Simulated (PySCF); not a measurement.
# C2H5O3S2−: runs on many settings, part 2 of 2

PySCF 2.14.0. Atoms count from 0. The steps go on from the part before.

### 4 Shielding tensors: PBE0/pcseg-1 in dichloromethane

Job settings and geometry (Å):

```
{"job": {"kind": "nmr", "xc": "PBE0", "basis": "pcseg-1", "solvent": "dichloromethane", "pop": true, "grid": 3}, "charge": -1, "multiplicity": 1}
C      1.516981    -0.796255     0.222496
S      1.094376     0.810860     0.944971
C     -0.383890     1.237038     0.031518
S     -1.297698    -0.195565    -0.693469
O     -0.498892    -0.616334    -1.837251
O     -1.414624    -1.201387     0.355371
O     -2.559238     0.439114    -1.054321
H      1.704599    -0.671657    -0.838995
H      0.667533    -1.455672     0.371708
H      2.401870    -1.151347     0.743656
H     -1.084240     1.721223     0.702414
H     -0.145580     1.879296    -0.812182
```

With the program's defaults for keys left out, this is: GIAO PBE0/pcseg-1 NMR shielding, non-relativistic, IEF-PCM dichloromethane.

What it wrote:

```text
coarse grid: 11784 points
cycle   1  E = -1100.3391876981  dE =  1.536e+00  |g| = 1.163e+00  |ddm| = 4.038e+00
cycle   2  E = -1099.9802890230  dE =  3.589e-01  |g| = 1.817e+00  |ddm| = 2.517e+00
cycle   3  E = -1100.5856837139  dE = -6.054e-01  |g| = 1.233e-01  |ddm| = 1.594e+00
cycle   4  E = -1100.5890962448  dE = -3.413e-03  |g| = 4.627e-02  |ddm| = 1.725e-01
cycle   5  E = -1100.5896168364  dE = -5.206e-04  |g| = 1.093e-02  |ddm| = 5.198e-02
cycle   6  E = -1100.5896473158  dE = -3.048e-05  |g| = 2.112e-03  |ddm| = 1.587e-02
cycle   7  E = -1100.5896482130  dE = -8.972e-07  |g| = 7.834e-04  |ddm| = 2.369e-03
final grid: 157288 points
cycle   8  E = -1100.6681822162  dE = -1.354e-05  |g| = 1.103e-02  |ddm| = 2.836e-02
cycle   9  E = -1100.6681572241  dE =  2.499e-05  |g| = 1.552e-02  |ddm| = 2.450e-02
cycle  10  E = -1100.6682093187  dE = -5.209e-05  |g| = 1.588e-03  |ddm| = 1.399e-02
cycle  11  E = -1100.6682098656  dE = -5.469e-07  |g| = 1.812e-04  |ddm| = 1.698e-03
cycle  12  E = -1100.6682098711  dE = -5.484e-09  |g| = 1.043e-04  |ddm| = 2.611e-04
cycle  13  E = -1100.6682098732  dE = -2.073e-09  |g| = 3.463e-05  |ddm| = 1.100e-04
cycle  14  E = -1100.6682098734  dE = -2.233e-10  |g| = 7.733e-06  |ddm| = 3.424e-05
converged SCF energy = -1100.6682098734

GIAO shielding tensors (ppm)
atom      isotropic    diamagn.    paramagn.     s11        s22        s33       span
  0 C      179.263     254.155     -74.892    166.464    179.374    191.952     25.488
  1 S      631.726    1058.389    -426.663    479.107    597.588    818.483    339.376
  2 C      143.067     260.632    -117.565    116.255    132.808    180.139     63.884
  3 S      188.807    1051.553    -862.746     55.243    247.581    263.598    208.355
  4 O      112.527     402.159    -289.632     77.615    102.923    157.044     79.430
  5 O      125.753     401.605    -275.852    100.215    104.868    172.177     71.962
  6 O      113.120     397.573    -284.453     59.305    101.514    178.542    119.237
  7 H       28.924      32.038      -3.114     23.995     27.690     35.088     11.093
  8 H       27.634      32.050      -4.417     20.667     28.440     33.794     13.127
  9 H       30.219      30.207       0.012     25.150     27.106     38.399     13.249
 10 H       28.568      32.413      -3.845     23.543     28.555     33.606     10.063
 11 H       28.272      32.457      -4.184     22.989     28.698     33.129     10.140
```

It took 18 s on 1 thread of Arm Neoverse V1, shared host; peak memory 0.74 GiB.

No reference compound was run at this level, so shieldings alone are listed. Atoms listed in one row are averaged.

| atoms | environment | σ (ppm) |
| --- | --- | --- |
| C2 | sp3 CH2 bonded to 2 S | 143.1 |
| C0 | methyl carbon bonded to S | 179.3 |
| H10, H11 | hydrogen on an sp3 CH2 bonded to 2 S | 28.42 |
| H7, H8, H9 | hydrogen on a methyl carbon bonded to S | 28.93 |
| S3 | sulfonyl sulfur | 189 |
| S1 | sulfide sulfur | 632 |
| O4, O5, O6 | oxygen of an anionic S–O group | 117.1 |

Charges from the same density, by scheme (e):

| atoms | Mulliken | IAO | Hirshfeld | ESP fit |
| --- | --- | --- | --- | --- |
| C0 | -0.42 | -0.51 | -0.15 | -0.39 |
| S1 | -0.11 | 0.03 | -0.08 | -0.32 |
| C2 | -0.47 | -0.60 | -0.12 | -0.15 |
| S3 | 0.96 | 2.18 | 0.44 | 1.08 |
| O4, O5, O6 | -0.60 | -0.98 | -0.42 | -0.66 |

Mayer bond orders: C0–S1 0.98, S1–C2 0.96, C2–S3 0.86, S3–O4 1.66, S3–O5 1.65, S3–O6 1.70.

### 5 Excited states and response: PBE0/ANO-RCC-VDZP

Settings changed since step 4:

```diff
@@ -1,2 +1,2 @@
-{"job": {"kind": "nmr", "xc": "PBE0", "basis": "pcseg-1", "solvent": "dichloromethane", "pop": true, "grid": 3}, "charge": -1, "multiplicity": 1}
+{"job": {"kind": "uv", "xc": "PBE0", "basis": "ANO-RCC-VDZP", "nstates": 1, "ntriplets": 2, "tda": false}, "charge": -1, "multiplicity": 1}
 C      1.516981    -0.796255     0.222496
```

Method: TDDFT PBE0/ANO-RCC-VDZP, vertical, gas phase, core orbitals frozen in the response.

What it wrote:

```text
coarse grid: 11784 points
cycle   1  E = -1099.9997567751  dE =  1.670e+00  |g| = 1.224e+00  |ddm| = 5.181e+00
cycle   2  E = -1099.4382885944  dE =  5.615e-01  |g| = 2.118e+00  |ddm| = 2.645e+00
cycle   3  E = -1100.2917968742  dE = -8.535e-01  |g| = 1.651e-01  |ddm| = 1.798e+00
cycle   4  E = -1100.2980135838  dE = -6.217e-03  |g| = 6.291e-02  |ddm| = 2.487e-01
cycle   5  E = -1100.2989744851  dE = -9.609e-04  |g| = 1.632e-02  |ddm| = 7.237e-02
cycle   6  E = -1100.2990413284  dE = -6.684e-05  |g| = 4.485e-03  |ddm| = 2.121e-02
cycle   7  E = -1100.2990449343  dE = -3.606e-06  |g| = 1.947e-03  |ddm| = 5.051e-03
final grid: 106392 points
cycle   8  E = -1100.2988651010  dE = -1.537e-05  |g| = 1.179e-02  |ddm| = 3.591e-02
cycle   9  E = -1100.2988263626  dE =  3.874e-05  |g| = 1.788e-02  |ddm| = 2.744e-02
cycle  10  E = -1100.2988964241  dE = -7.006e-05  |g| = 2.329e-03  |ddm| = 1.680e-02
cycle  11  E = -1100.2988975828  dE = -1.159e-06  |g| = 3.004e-04  |ddm| = 2.254e-03
cycle  12  E = -1100.2988975978  dE = -1.503e-08  |g| = 1.713e-04  |ddm| = 4.246e-04
cycle  13  E = -1100.2988976036  dE = -5.751e-09  |g| = 4.286e-05  |ddm| = 1.665e-04
cycle  14  E = -1100.2988976040  dE = -3.847e-10  |g| = 1.071e-05  |ddm| = 4.464e-05
converged SCF energy = -1100.2988976040

Static polarisability (au): isotropic 69.921, principal 56.385 70.225 83.154

Singlet excitations
state   eV       nm        f      main configurations
  1   5.0817    244.0   0.00388   H->L 0.76, H-1->L 0.10

Triplet excitations (Tamm-Dancoff, eV): 4.7131 5.2947
```

Wall time 15 s (1 thread of Arm Neoverse V1, shared host); peak memory 0.73 GiB.

The orbitals next to the gap, with their largest atomic shares:

| orbital | eV | atoms |
| --- | --- | --- |
| HOMO−3 | -3.72 | O6 41 %, O4 25 %, O5 15 % |
| HOMO−2 | -3.48 | O6 24 %, O4 18 %, C2 16 % |
| HOMO−1 | -2.61 | O4 26 %, O6 25 %, O5 23 % |
| HOMO | -2.37 | S1 51 %, O6 14 %, O5 9 % |
| LUMO | 3.93 | H9 42 %, H7 15 %, C0 13 % |
| LUMO+1 | 4.35 | H10 31 %, H11 26 %, S1 18 % |
| LUMO+2 | 5.38 | S1 31 %, C0 15 %, H11 14 % |

With each of the 1 states as a Gaussian band of 0.4 eV half-width at 1/e, the curve within the window shown has maxima at 244 nm (ε 160) L/(mol cm). Beyond the last state computed it falls off for lack of states. The curve at chosen wavelengths:

```csv
nm,ε (L/mol/cm)
230,90
232,105
234,120
236,133
237,139
239,148
241,154
243,157
245,156
247,152
248,149
250,141
252,131
254,120
256,108
258,95
259,89
261,77
263,65
265,55
267,46
269,37
270,34
272,27
274,22
276,17
```

Further results of this job:

| property | computed |
| --- | --- |
| polarisability (Å³) | 10.36 |
| HOMO–LUMO gap (eV) | 6.30 |
| −ε(HOMO) (eV) | 2.37 |

### 6 NMR shieldings: PBE0/pcSseg-1

Settings changed since step 5:

```diff
@@ -1,2 +1,2 @@
-{"job": {"kind": "uv", "xc": "PBE0", "basis": "ANO-RCC-VDZP", "nstates": 1, "ntriplets": 2, "tda": false}, "charge": -1, "multiplicity": 1}
+{"job": {"kind": "nmr", "xc": "PBE0", "basis": "pcSseg-1", "pop": true, "scf": {"max_cycle": 75}}, "charge": 0, "multiplicity": 1}
 C      1.516981    -0.796255     0.222496
```

With the program's defaults for keys left out, this is: PBE0/pcSseg-1.

What it wrote:

```text
RuntimeError: Electron number 73 and spin 0 are not consistent
Note mol.spin = 2S = Nalpha - Nbeta, not 2S+1
```

Wall time 0.03 s (1 thread of Arm Neoverse V1, shared host).

Why it failed: Charge and multiplicity don't fit the number of electrons: an even count needs an odd multiplicity, and the reverse. Cure: mend the charge or the multiplicity.

### 7 Run by run: spin-spin couplings

Couplings (Hz), each a mean over the pairs like the one named, with basis size and wall time:

| run | C2–H10 | C0–H7 | H7–H8 | S1–C2 | H10–H11 | C0–S1 | C2–O4 | functions | time |
| --- | --- | --- | --- | --- | --- | --- | --- | --- | --- |
| KT2/def2-SVP | 190.3 | 183.6 | -10.7 | -11.5 | -8.5 | -9.3 | -9.5 | 131 | 17 s |
| OPBE/3-21G | 105.3 | 99.5 | -12.3 | -8.1 | -10.5 | -7.0 | -2.3 | 81 | 9.8 s |

### 8 What came out

This closing draws on all 2 parts.

| quantity | value |
| --- | --- |
| largest coupling of the table (KT2/def2-SVP) | ¹J(C,H) C2–H10, 190.3 Hz (mean over like pairs) |
| shieldings of C, H, S, O (PBE0/pcseg-1, dichloromethane, a mean where the table joins atoms) | C2 143.1, C0 179.3, H10 28.4, H7 28.9, S3 188.8, S1 631.7, O4 117.1 ppm |
| lowest singlet (PBE0/ANO-RCC-VDZP) | 5.08 eV (244 nm), f = 0.004 |
| lowest triplet | 4.71 eV |
| range of J(C2,H10), mean over like pairs | 105.3 to 190.3 Hz |
| property runs in this session | 5, of which 1 failed and 0 gave unsound results |

**Reading.** Single values in the summary come from the first sound run of each kind (KT2/def2-SVP; PBE0/pcseg-1; PBE0/ANO-RCC-VDZP), which need not be the best level. In the run at KT2/def2-SVP, the largest coupling of the table is C2–H10 (mean over like pairs), 190.3 Hz, of which the Fermi-contact term gives 188.8 Hz. Couplings across rotatable bonds belong to this one conformer; where others are populated, the observed values are averages. At PBE0/pcseg-1: Shielding is most anisotropic at S1 (span 339 ppm, paramagnetic term -427 ppm). The lowest singlet, at 5.08 eV, is HOMO→LUMO 0.76, HOMO−1→LUMO 0.10 and is weak. The lowest triplet lies 0.37 eV below the lowest singlet (triplets in Tamm-Dancoff, singlets in full TDDFT). The lowest singlet lies above −ε(HOMO); no detachment energy was computed, so the anion's states may not be bound. The coupling C2–H10, as a mean over pairs of its kind, runs from 105.3 Hz (OPBE/3-21G) to 190.3 Hz (KT2/def2-SVP). Couplings from bases without tight functions are rough.
